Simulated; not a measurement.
# YbBi2IO4: the cost of one run

Program: an electronic-structure code. Level of theory: reference: DFT r2SCAN, plane waves, PAW, scalar-relativistic, no spin polarisation. These are calculated values, not measurements.

1 further run of the same task is left out (it didn't finish).

## (1) Starting point

It takes space group P4/mmm (No. 123, tetragonal). Conventional cell: a = 3.878 Å, b = 3.878 Å, c = 9.560 Å, α = 90.00°, β = 90.00°, γ = 90.00°. Around Bi (site symmetry 4mm) lie 4 O at 2.24 Å. Around I (site symmetry 4/mmm) lie 8 Bi at 3.59 Å. O (site symmetry 2mm) has 2 Bi at 2.24 Å and 2 Yb at 2.36 Å as nearest neighbours. Around Yb (site symmetry 4/mmm) lie 8 O at 2.36 Å.

As a file:

```cif
data_structure
_symmetry_space_group_name_H-M 'P4/mmm'
_symmetry_Int_Tables_number 123
_cell_length_a 3.8777
_cell_length_b 3.8777
_cell_length_c 9.5599
_cell_angle_alpha 90.000
_cell_angle_beta 90.000
_cell_angle_gamma 90.000
_cell_volume 143.75
loop_
_atom_site_label
_atom_site_type_symbol
_atom_site_symmetry_multiplicity
_atom_site_Wyckoff_symbol
_atom_site_fract_x
_atom_site_fract_y
_atom_site_fract_z
_atom_site_occupancy
Bi1 Bi 2 h 0.50000 0.50000 0.74280 1
I1 I 1 b 0.00000 0.00000 0.50000 1
O1 O 4 i 0.50000 0.00000 0.86000 1
Yb1 Yb 1 a 0.00000 0.00000 0.00000 1
```

## (2) Reference

File input.yaml:

```yaml
crystal:
  lattice:
    - [3.877723, 0.0, 0.0]
    - [0.0, 3.877723, 0.0]
    - [0.0, 0.0, 9.559864]
  atoms:
    - { symbol: Bi, position: [0.5, 0.5, 0.7428] }
    - { symbol: Bi, position: [0.5, 0.5, 0.2572] }
    - { symbol: I, position: [0.0, 0.0, 0.5] }
    - { symbol: O, position: [0.5, 0.0, 0.86] }
    - { symbol: O, position: [0.0, 0.5, 0.86] }
    - { symbol: O, position: [0.5, 0.0, 0.14] }
    - { symbol: O, position: [0.0, 0.5, 0.14] }
    - { symbol: Yb, position: [0.0, 0.0, 0.0] }
  symmetry: { tolerance: 0.0003 }
kpoints:
  mp_grid: { grid: [5, 5, 2], shift: [0, 0, 0] }
magnetization:
  spin_polarized: false
scf:
  occupations: { method: fermi_dirac }
hamiltonian:
  pseudopotentials: { kind: paw }
  xc: r2scan
basis:
  ecutwfc: 500
output:
  forces: true
  stress: true
  eigenvalues: true
```

The run is started by

```console
$ dft run input.yaml --threads 1 --pin off --max-ram 2560MiB --backend cpu --events-out ev --progress --plain --runs-dir out
```

**Question.** How long does this run take on 1 thread of Arm Neoverse V2, shared host, and how much memory does it need?

About 20 s, with a peak of 0.75 GiB.
